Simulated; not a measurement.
## CH7FGeSi, SMILES [CH3][GeH]([F])[SiH3]: vertical energies of changing the electron count, step by step

Program: the program's Python interface.

Run as a notebook:

**Cell 1**
```python
import dft
```

**Cell 2**
```python
BASIS_SET = 'def2-SVPD'
FUNCTIONAL = 'PBE0'
```

**Cell 3**
```python
def energy(molecule, charge=0, unpaired=0):
    calc = molecule.calculation().basis(gaussian=BASIS_SET).functional(FUNCTIONAL)
    if charge:
        calc = calc.charge(charge)
    if unpaired:
        calc = calc.spin('collinear', total=unpaired)
    report = calc.run(threads=1, backend='cpu').report
    if report['published_state_doubts']:
        print('  doubts:', report['published_state_doubts'])
    return report['free_energy_ev']
```

**Cell 4**
```python
GEOMETRY = '''
C    -0.96790    1.31360   -0.37850
Ge    0.65700    0.37280   -0.40980
F     1.86350    1.31100    0.40450
Si    0.44250   -1.63640    0.66940
H    -1.32520    1.53070    0.64170
H    -1.79680    0.78220   -0.91250
H    -0.85420    2.33230   -0.90410
H     1.13370    0.13870   -1.88150
H    -0.04350   -1.38380    2.10380
H     1.63630   -2.39400    0.68620
H    -0.68000   -2.42400    0.00140
'''

system = dft.Crystal.molecule()
for line in GEOMETRY.strip().splitlines():
    symbol, *xyz = line.split()
    system = system.atom(symbol, [float(v) for v in xyz])
```

**Cell 5**
```python
parent = energy(system, 0, 0)
cation = energy(system, 1, 1)
print(f'E(N)   = {parent:.5f} eV')
print(f'E(N-1) = {cation:.5f} eV  (1 unpaired)')
print(f'vertical ionisation energy {cation - parent:.3f} eV')
anion = energy(system, -1, 1)
print(f'E(N+1) = {anion:.5f} eV  (1 unpaired)')
print(f'vertical electron affinity {parent - anion:.3f} eV' + ('' if anion < parent else ' (unbound in this basis)'))
print(f'fundamental gap IP - EA = {cation + anion - 2 * parent:.3f} eV')
```
Output:
```text
E(N)   = -68238.07018 eV
E(N-1) = -68227.87484 eV  (1 unpaired)
vertical ionisation energy 10.195 eV
E(N+1) = -68236.86366 eV  (1 unpaired)
vertical electron affinity -1.207 eV (unbound in this basis)
fundamental gap IP - EA = 11.402 eV
```

At this unrelaxed geometry removing an electron costs 10.20 eV and an added one is unbound in this basis (by 1.21 eV).

Reading the output:
- Total energies depend on the basis set; only differences at equal settings carry meaning.
- The geometry is a force-field or estimated start, not a minimum of this method, and the basis set is short of its limit. All parts are taken at fixed geometry, without zero-point energy. At an unrelaxed start these energies can be a whole eV from those at the minimum, and a small affinity can change sign.
- A negative electron affinity means that the anion is unbound here; its size hangs on the basis and tends to about zero as the basis grows, and so does its part in any gap built on it.
- Wall time of the script: 82 s on 1 thread of Arm Neoverse V1, with other jobs on the host, peak memory 0.69 GiB.
